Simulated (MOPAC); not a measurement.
# ZrIF3 (SMILES [F][Zr]([F])([F])[I]) at PM6-D3H4X (COSMO ε = 20, surface segments 92)

Wanted: a structure relaxation of ZrIF3. 

The calculation is run with MOPAC 23.2.5.

7 further runs of the same task are left out: 1 that didn't finish, 6 set aside as unsound or not needed.

**1. The molecule**

ZrIF3: 5 atoms, total charge 0, spin state singlet. SMILES: `[F][Zr]([F])([F])[I]`. The shape comes from GFN2-xTB, which is rough for such elements, and wasn't checked as a minimum. The run starts from this shape.

Bond lengths: Zr1–I2 2.744 Å, Zr1–F3 1.840 Å, Zr1–F4 1.840 Å, Zr1–F5 1.840 Å. Angles: I2–Zr1–F3 105.5°, I2–Zr1–F4 105.5°, I2–Zr1–F5 105.5°, F3–Zr1–F4 113.1°, F3–Zr1–F5 113.1°, F4–Zr1–F5 113.1°.

**2. A geometry optimisation at PM6-D3H4X (COSMO ε = 20, surface segments 92)**

The input, mol.xyz:

```xyz
5

Zr    -0.000840     0.002030    -0.253300
I      0.007290    -0.019250     2.491030
F      1.770820     0.010140    -0.751010
F     -0.892520     1.538970    -0.731650
F     -0.884750    -1.531890    -0.755070
```

The input, f3izr.mop:

```
PM6-D3H4X GNORM=0.05 EPS=20 NSPA=92 CYCLES=200 AUX(PRECISION=6) T=10M THREADS=1
mol.xyz

Zr -0.00084 1  0.00203 1 -0.25330 1
I   0.00729 1 -0.01925 1  2.49103 1
F   1.77082 1  0.01014 1 -0.75101 1
F  -0.89252 1  1.53897 1 -0.73165 1
F  -0.88475 1 -1.53189 1 -0.75507 1
```

Started as:

```
$ obabel mol.xyz -omop -xk "PM6-D3H4X GNORM=0.05 EPS=20 NSPA=92 CYCLES=200 AUX(PRECISION=6) T=10M THREADS=1" -O f3izr.mop
$ mopac f3izr.mop
```

f3izr.out:

```text
MOPAC v23.2.5
PM6-D3H4X CALCULATION RESULTS

 *  PM6-D3H4   - CORRECT DISPERSION AND HYDROGEN BOND TERMS USING THE D3H4 METHOD
 *  EPS=20     - USE COSMO IMPLICIT SOLVATION MODEL
 *  NSPA=   92
 *  THREADS=1  - MULTI-THREADING NOT USED
 *  CYCLES=    - DO A MAXIMUM OF 200 STEPS
 *  GNORM      - EXIT WHEN GRADIENT NORM DROPS BELOW 0.050
 *  AUX        - OUTPUT AUXILIARY INFORMATION
PM6-D3H4X GNORM=0.05 EPS=20 NSPA=92 CYCLES=200 AUX(PRECISION=6) T=10M THREADS=1
 mol.xyz

   ATOM   CHEMICAL          X               Y               Z
  NUMBER   SYMBOL      (ANGSTROMS)     (ANGSTROMS)     (ANGSTROMS)

     1      Zr         -0.00084000  *   0.00203000  *  -0.25330000  *
     2       I          0.00729000  *  -0.01925000  *   2.49103000  *
     3       F          1.77082000  *   0.01014000  *  -0.75101000  *
     4       F         -0.89252000  *   1.53897000  *  -0.73165000  *
     5       F         -0.88475000  *  -1.53189000  *  -0.75507000  *

          CARTESIAN COORDINATES

    NO.       ATOM           X           Y           Z

     1        Zr         -0.0008      0.0020     -0.2533
     2         I          0.0073     -0.0192      2.4910
     3         F          1.7708      0.0101     -0.7510
     4         F         -0.8925      1.5390     -0.7317
     5         F         -0.8848     -1.5319     -0.7551

           Empirical Formula: Zr I F3  =     5 atoms

      MOLECULAR POINT GROUP   :   C3v

      RHF CALCULATION, NO. OF DOUBLY OCCUPIED LEVELS = 16

          Geometry optimization using EF

          DIAGONAL MATRIX USED AS START HESSIAN

 CYCLE:     1 TIME:   0.016 TIME LEFT: 10.00M  GRAD.:   113.374 HEAT: -306.3731
 CYCLE:     2 TIME:   0.008 TIME LEFT: 10.00M  GRAD.:    30.951 HEAT: -316.7433
 CYCLE:     3 TIME:   0.008 TIME LEFT: 10.00M  GRAD.:    18.879 HEAT: -317.4982
 CYCLE:     4 TIME:   0.000 TIME LEFT: 10.00M  GRAD.:     3.907 HEAT: -318.0342
 CYCLE:     5 TIME:   0.008 TIME LEFT: 10.00M  GRAD.:     2.141 HEAT: -318.0668
 CYCLE:     6 TIME:   0.008 TIME LEFT: 10.00M  GRAD.:     2.019 HEAT: -318.0729
 CYCLE:     7 TIME:   0.008 TIME LEFT: 10.00M  GRAD.:     2.132 HEAT: -318.0933
 CYCLE:     8 TIME:   0.008 TIME LEFT: 10.00M  GRAD.:     0.899 HEAT: -318.1027
 CYCLE:     9 TIME:   0.008 TIME LEFT: 10.00M  GRAD.:     0.506 HEAT: -318.1025
 CYCLE:    10 TIME:   0.008 TIME LEFT: 10.00M  GRAD.:     0.466 HEAT: -318.1008
 CYCLE:    11 TIME:   0.008 TIME LEFT: 10.00M  GRAD.:     0.589 HEAT: -318.0982
 CYCLE:    12 TIME:   0.008 TIME LEFT: 10.00M  GRAD.:     0.293 HEAT: -318.0987
 CYCLE:    13 TIME:   0.008 TIME LEFT: 10.00M  GRAD.:     0.142 HEAT: -318.0933
 CYCLE:    14 TIME:   0.000 TIME LEFT: 10.00M  GRAD.:     0.112 HEAT: -318.0981
 CYCLE:    15 TIME:   0.008 TIME LEFT: 10.00M  GRAD.:     0.062 HEAT: -318.0981
 CYCLE:    16 TIME:   0.008 TIME LEFT: 10.00M  GRAD.:     0.051 HEAT: -318.0981
 CYCLE:    17 TIME:   0.008 TIME LEFT: 10.00M  GRAD.:     0.064 HEAT: -318.0976
 CYCLE:    18 TIME:   0.008 TIME LEFT: 10.00M  GRAD.:     0.062 HEAT: -318.0976
 CYCLE:    19 TIME:   0.008 TIME LEFT: 10.00M  GRAD.:     0.041 HEAT: -318.0981

     GRADIENT =  0.04124 IS LESS THAN CUTOFF =  0.05000

 -------------------------------------------------------------------------------
 PM6-D3H4X GNORM=0.05 EPS=20 NSPA=92 CYCLES=200 AUX(PRECISION=6) T=10M THREADS=1
 mol.xyz

     GEOMETRY OPTIMISED USING EIGENVECTOR FOLLOWING (EF).
     SCF FIELD WAS ACHIEVED

                              PM6-D3H4X CALCULATION

          FINAL HEAT OF FORMATION =       -318.09809 KCAL/MOL =   -1330.92241 KJ/MOL
          VAN DER WAALS AREA      =        166.76 SQUARE ANGSTROMS

          DIELECTRIC ENERGY       =         -0.30682 EV
          COSMO AREA              =        166.76 SQUARE ANGSTROMS
          COSMO VOLUME            =        187.64 CUBIC ANGSTROMS

          GRADIENT NORM           =          0.04124          =       0.01844 PER ATOM
          IONIZATION POTENTIAL    =          9.356297 EV
          HOMO LUMO ENERGIES (EV) =         -9.356 -1.023
          NO. OF FILLED LEVELS    =         16
          MOLECULAR WEIGHT        =        275.1197         POINT GROUP:  C3v

          MOLECULAR DIMENSIONS (Angstroms)

            Atom       Atom       Distance
            F     3    I     2     3.97268
            F     4    F     5     3.19281
            F     4    I     2     2.44733

          SCF CALCULATIONS        =         21

          WALL-CLOCK TIME         =      0.156 SECONDS
          COMPUTATION TIME        =      0.154 SECONDS

   ATOM   CHEMICAL          X               Y               Z
  NUMBER   SYMBOL      (ANGSTROMS)     (ANGSTROMS)     (ANGSTROMS)

     1      Zr         -0.00053745  *   0.00257185  *  -0.26994561  *
     2       I          0.00706025  *  -0.02110123  *   2.64816292  *
     3       F          1.84053451  *   0.01195554  *  -0.87595951  *
     4       F         -0.92719394  *   1.60079724  *  -0.85520970  *
     5       F         -0.91985972  *  -1.59193554  *  -0.87619981  *

                             CARTESIAN COORDINATES

   1   Zr       -0.000537453     0.002571846    -0.269945609
   2    I        0.007060251    -0.021101231     2.648162916
   3    F        1.840534507     0.011955537    -0.875959508
   4    F       -0.927193940     1.600797239    -0.855209702
   5    F       -0.919859722    -1.591935538    -0.876199812

           Empirical Formula: Zr I F3  =     5 atoms

      MOLECULAR POINT GROUP   :   C3v

                  EIGENVALUES
 -39.24984 -39.24886 -38.37649 -19.68547 -15.38512 -15.38405 -15.10924 -15.10839
 -14.91730 -14.57423 -14.39811 -14.39782 -13.94265 -10.23937  -9.35824  -9.35630
  -1.02317   0.95427   0.95634   1.46968   1.79753   1.79857   3.85609   4.92661
   4.92804 116.21868 116.33354 116.33371 116.63751 116.63751

              NET ATOMIC CHARGES AND DIPOLE CONTRIBUTIONS

  ATOM NO.   TYPE          CHARGE      No. of ELECS.   s-Pop       p-Pop       d-Pop
    1         Zr           1.947934        2.0521     0.17030     0.63195     1.24982
    2          I          -0.572592        7.5726     1.93266     5.63892     0.00101
    3          F          -0.458815        7.4588     1.92169     5.53712
    4          F          -0.458344        7.4583     1.92164     5.53671
    5          F          -0.458184        7.4582     1.92162     5.53657
 DIPOLE           X         Y         Z       TOTAL
 POINT-CHG.    -0.015     0.035    -4.067     4.068
 HYBRID         0.004    -0.003     0.608     0.608
 SUM           -0.011     0.032    -3.459     3.459

          ATOMIC ORBITAL ELECTRON POPULATIONS

     Atom    s        px        py        pz      x^2-y^2     xz        z^2       yz        xy
    1 Zr   0.17030   0.19328   0.19333   0.24534   0.26800   0.23171   0.25031   0.23175   0.26805
    2  I   1.93266   1.92095   1.92097   1.79700   0.00000   0.00029   0.00042   0.00029   0.00000
    3  F   1.92169   1.80407   1.87824   1.85482
    4  F   1.92164   1.85934   1.82231   1.85505
    5  F   1.92162   1.85955   1.82241   1.85461

 *                    *
 * JOB ENDED NORMALLY *
 *                    *

 TOTAL JOB TIME:             0.16 SECONDS

 == MOPAC DONE ==
```

It took 0.18 s on 1 thread of Arm Neoverse N1, shared host.

Steps, from the record of the run:

```tsv
step	energy from the first frame kept (eV)	largest force (eV/Å)
0	0.0000	2.6343
1	-0.4497	0.8977
2	-0.4824	0.6571
3	-0.5057	0.1435
4	-0.5071	0.0541
5	-0.5074	0.0495
6	-0.5082	0.0750
7	-0.5086	0.0245
8	-0.5086	0.0117
9	-0.5086	0.0108
10	-0.5084	0.0172
11	-0.5085	0.0084
12	-0.5082	0.0037
13	-0.5084	0.0035
14	-0.5084	0.0017
15	-0.5084	0.0014
16	-0.5084	0.0017
17	-0.5084	0.0017
18	-0.5084	0.0011
```

After the run. Bond lengths: Zr1–I2 2.918 Å, Zr1–F3 1.938 Å, Zr1–F4 1.938 Å, Zr1–F5 1.938 Å. Angles: I2–Zr1–F3 108.1°, I2–Zr1–F4 108.1°, I2–Zr1–F5 107.9°, F3–Zr1–F4 110.8°, F3–Zr1–F5 110.9°, F4–Zr1–F5 110.9°.

**3. Outcome**

At PM6-D3H4X (COSMO ε = 20, surface segments 92):

```
         quantity            value
    dipole moment           3.46 D
      HOMO energy         -9.36 eV
      LUMO energy         -1.02 eV
    HOMO–LUMO gap          8.33 eV
heat of formation  -318.1 kcal/mol
```

In words: At the final geometry: Bond lengths: Zr1–I2 2.918 Å, Zr1–F3 1.938 Å, Zr1–F4 1.938 Å, Zr1–F5 1.938 Å. Angles: I2–Zr1–F3 108.1°, I2–Zr1–F4 108.1°, I2–Zr1–F5 107.9°, F3–Zr1–F4 110.8°, F3–Zr1–F5 110.9°, F4–Zr1–F5 110.9°. The optimisation took 18 steps and changed the energy by -0.508 eV.
